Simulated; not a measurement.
# Sr4Li: the cost of one run

Method: DFT PBE+D3(BJ), scalar-relativistic, plane waves, PAW.

The COD cell was measured well above room temperature, so it is larger than a cold one.

## 1. The structure to begin with

It takes space group P4mm (No. 99, tetragonal). Conventional cell: a = 4.850 Å, b = 4.850 Å, c = 27.515 Å, α = 90.00°, β = 90.00°, γ = 90.00°. Sr (site symmetry 4mm) has 4 Sr at 4.20 Å as nearest neighbours. Sr (site symmetry 4mm) has 8 Sr at 4.20 Å as nearest neighbours. Around Sr (site symmetry 4mm) lie 1 Li at 3.24 Å. Li (site symmetry 4mm) is surrounded by 1 Sr at 3.24 Å.

Structure file:

```cif
data_structure
_symmetry_space_group_name_H-M 'P 1'
_symmetry_Int_Tables_number 1
_cell_length_a 4.8500
_cell_length_b 4.8500
_cell_length_c 27.5150
_cell_angle_alpha 90.000
_cell_angle_beta 90.000
_cell_angle_gamma 90.000
_cell_volume 647.22
loop_
_atom_site_label
_atom_site_type_symbol
_atom_site_fract_x
_atom_site_fract_y
_atom_site_fract_z
_atom_site_occupancy
Sr1 Sr 0.50000 0.50000 0.30892 1
Sr2 Sr 0.00000 0.00000 0.39706 1
Sr3 Sr 0.50000 0.50000 0.48519 1
Sr4 Sr 0.00000 0.00000 0.57332 1
Li1 Li 0.00000 0.00000 0.69108 1
```

Slab cut from the bulk at the bulk's listed lattice constants, lower half held.

## 2. Relaxing the atoms

input.yaml reads:

```yaml
crystal:
  lattice:
    - [4.85, 0.0, 0.0]
    - [0.0, 4.85, 0.0]
    - [0.0, 0.0, 27.5149998005]
  atoms:
    - { symbol: Sr, position: [0.5, 0.5, 0.3089224082] }
    - { symbol: Sr, position: [0.0, 0.0, 0.3970561547] }
    - { symbol: Sr, position: [0.5, 0.5, 0.485189892] }
    - { symbol: Sr, position: [0.0, 0.0, 0.5733236386] }
    - { symbol: Li, position: [0.0, 0.0, 0.6910775918], spin: 1.0 }
basis:
  ecutwfc: 420.0
  fft_grid_basis: typed
kpoints:
  mp_grid: { grid: [5, 5, 1] }
hamiltonian:
  xc: pbe
  dispersion: d3bj
  pseudopotentials: { kind: paw }
scf:
  occupations: { method: gaussian, width: 0.1 }
output:
  forces: true
  eigenvalues: true
  populations: true
efield:
  axis: 3
  dipole_correction: true
  ramp_width: 0.04
magnetization:
  spin_polarized: true
relax:
  adjacent_minimum: "off"
  f_tol: 0.04
  max_steps: 40
  constraints: [{ sites: [0, 1] }]
```

The run is started by

```bash
> dft run input.yaml --threads 1 --pin off --max-ram 2211MiB --backend cpu --events-out ev --progress --plain --runs-dir out
```

What time and memory should one allow on 1 thread of Arm Neoverse N1, shared host?

About 13 min, with a peak of 0.76 GiB.
